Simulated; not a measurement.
**C₂H₄FNOSi: reading failed and doubtful runs**

Aim: try 3 inputs for C₂H₄FNOSi as typed, read how each ends, and find what has to change.

Computed with an electronic-structure code, Gaussian basis. Level: the settings change from run to run.

## Step 1: The geometry

The geometry comes from an earlier relaxation with PBE0-D4 in a triple-zeta def2 set; it is a stationary point, not always the lowest conformer.

SMILES `O[SiH]1CN=C1F`, 10 atoms, charge 0, spin multiplicity 1.

Atoms are counted from 1 here; the program's logs count them from 0.

Bond lengths: O1–Si2 1.635 Å, O1–H7 0.959 Å, Si2–C3 1.889 Å, Si2–C5 1.878 Å, Si2–H8 1.480 Å, C3–N4 1.495 Å, C3–H9 1.091 Å, C3–H10 1.092 Å, N4–C5 1.269 Å, C5–F6 1.321 Å. Angles: Si2–O1–H7 118.7°, O1–Si2–C3 123.6°, O1–Si2–C5 122.6°, O1–Si2–H8 105.0°, C3–Si2–C5 70.2°, C3–Si2–H8 117.8°, C5–Si2–H8 115.3°, Si2–C3–N4 89.3°, Si2–C3–H9 118.8°, Si2–C3–H10 117.6°, N4–C3–H9 110.9°, N4–C3–H10 110.3°, H9–C3–H10 108.3°, C3–N4–C5 102.8°, Si2–C5–N4 97.2°, Si2–C5–F6 140.9°, N4–C5–F6 121.6°.

## Step 2: Try 1

Contents of in.yaml:

```yaml
crystal:
  periodic: [true, true, true]
  atoms:
    - {symbol: O, position_ang: [-0.160348, -2.104964, -0.499166]}
    - {symbol: Si, position_ang: [0.463405, -0.596307, -0.405671]}
    - {symbol: C, position_ang: [0.284598, 0.516541, 1.110204]}
    - {symbol: N, position_ang: [-0.409562, 1.532312, 0.261288]}
    - {symbol: C, position_ang: [-0.525998, 0.936469, -0.852834]}
    - {symbol: F, position_ang: [-1.131058, 1.502667, -1.881533]}
    - {symbol: H, position_ang: [-1.046334, -2.258616, -0.166986]}
    - {symbol: H, position_ang: [1.799276, -0.692892, -1.036333]}
    - {symbol: H, position_ang: [1.184552, 0.936227, 1.563061]}
    - {symbol: H, position_ang: [-0.375231, 0.177463, 1.910869]}
basis:
  gaussian: {orbitals: def2-SVPD, fitting: {mean_field: cc-pVTZ-jkfit}, point_charges: [{charge: -1.00, position_ang: [5.103, -0.144, 0.371]}]}
hamiltonian: {xc: {name: SVWN5}}
```

Run with:

```sh
$ dft run in.yaml --threads 4 --pin off --events-out ev --progress --plain --max-ram 10444MiB
```

Log:

```text
Error: YAML parse error: error: line 2 column 3: crystal: missing field `lattice` (a structure is typed as `lattice` and `atoms`, a molecule's as `atoms` in Å alone, or read from a run's directory, `checkpoint`)
 --> <input>:2:3
  |
1 | crystal:
2 |   periodic: [true, true, true]
  |   ^ crystal: missing field `lattice` (a structure is typed as `lattice` and `atoms`, a molecule's as `atoms` in Å alone, or read from a run's directory, `checkpoint`)
3 |   atoms:
4 |     - {symbol: O, position_ang: [-0.160348, -2.104964, -0.499166]}
  |
```

It took 0.05 s on 4 threads of Arm Neoverse V2, shared host.

Diagnosis: The program refused the input. The molecule is marked periodic without a cell. To mend it, set periodic to false, or give a lattice, and remove the point charge.

## Step 3: Try 2

Contents of in.yaml:

```yaml
crystal:
  periodic: [false, false, false]
  atoms:
    - {symbol: O, position_ang: [-0.134070, -2.108701, -0.479059]}
    - {symbol: Si, position_ang: [0.412213, -0.593579, -0.426720]}
    - {symbol: C, position_ang: [0.263416, 0.554664, 1.124766]}
    - {symbol: N, position_ang: [-0.407606, 1.496156, 0.227690]}
    - {symbol: C, position_ang: [-0.526380, 0.935545, -0.865040]}
    - {symbol: F, position_ang: [-1.109135, 1.555920, -1.833143]}
    - {symbol: H, position_ang: [-1.019156, -2.246179, -0.213909]}
    - {symbol: H, position_ang: [1.829846, -0.714362, -1.043104]}
    - {symbol: H, position_ang: [1.194054, 0.929809, 1.544236]}
    - {symbol: H, position_ang: [-0.320032, 0.237815, 1.837460]}
basis:
  gaussian: {orbitals: aug-pcseg-2}
hamiltonian: {xc: {name: CAM-B3LYP}, dispersion: d4}
accuracy: high
scf: {lower_state_search: light}
smearing: {width: 0.1}
output: {forces: true}
```

Same command.

Log:

```text
Error: YAML parse error: error: line 19 column 1: unknown field `smearing`, expected one of crystal, accuracy, basis, kpoints, hamiltonian, magnetization, projection, total_charge, correlation, batch, efield, external_charges, scf, relax, neb, saddle, md, ramp, phonons, dielectric, real_time, elastic, magnetic_configurations, gw, evaluate, workflow, output, checkpoint, execution
  --> <input>:19:1
   |
17 | accuracy: high
18 | scf: {lower_state_search: light}
19 | smearing: {width: 0.1}
   | ^ unknown field `smearing`, expected one of crystal, accuracy, basis, kpoints, hamiltonian, magnetization, projection, total_charge, correlation, batch, efield, external_charges, scf, relax, neb, saddle, md, ramp, phonons, dielectric, real_time, elastic, magnetic_configurations, gw, evaluate, workflow, output, checkpoint, execution
20 | output: {forces: true}
   |
```

Wall time 0.05 s (4 threads of Arm Neoverse V2, shared host).

What is wrong: Refused before any calculation. The input holds a key that doesn't belong there. Its coordinates are also moved off the relaxed structure (shortest distance 0.93 Å, against 0.96 Å), and have to be restored too. Cure: remove the key, or spell it as the input reference has it.

## Step 4: Try 3

Contents of in.yaml:

```yaml
crystal:
  periodic: [false, false, false]
  atoms:
    - {symbol: O, position_ang: [-0.160348, -2.104964, -0.499166]}
    - {symbol: Si, position_ang: [0.463405, -0.596307, -0.405671]}
    - {symbol: C, position_ang: [0.284598, 0.516541, 1.110204]}
    - {symbol: N, position_ang: [-0.409562, 1.532312, 0.261288]}
    - {symbol: C, position_ang: [-0.525998, 0.936469, -0.852834]}
    - {symbol: F, position_ang: [-1.131058, 1.502667, -1.881533]}
    - {symbol: H, position_ang: [-1.046334, -2.258616, -0.166986]}
    - {symbol: H, position_ang: [1.799276, -0.692892, -1.036333]}
    - {symbol: H, position_ang: [1.184552, 0.936227, 1.563061]}
    - {symbol: H, position_ang: [-0.375231, 0.177463, 1.910869]}
basis:
  gaussian: {orbitals: LANL2DZ, point_charges: [{charge: -1.00, position_ang: [4.418, -0.640, -0.234]}]}
total_charge: -1
magnetization: {spin_polarized: true, initial_magnetization: 1}
hamiltonian: {xc: {name: PBE-QIDH}}
```

Same command.

Log:

```text
Error: <dir> can't be read: No such file or directory (os error 2)
```

It took 0.05 s on 4 threads of Arm Neoverse V2, shared host.

**Diagnosis.** Nothing was computed: the input was turned down at the start. Its message: «<dir> can't be read: No such file or directory (os error 2)» The basis set isn't in the library under that name. Fix: name a listed orbital basis. The input also asks for charge -1 and multiplicity 2, not those of the species named; set them back first.

## Step 5: How the tries ended

| try | level | ended | cause | time |
| --- | --- | --- | --- | --- |
| 1 | SVWN5/def2-SVPD | refused | the molecule is marked periodic without a cell | 0.05 s |
| 2 | CAM-B3LYP/aug-pcseg-2 | refused | the input holds a key that doesn't belong there | 0.05 s |
| 3 | PBE-QIDH/LANL2DZ | refused | the basis set isn't in the library under that name | 0.05 s |

In words: 3 refused. A refusal costs next to no computing time.
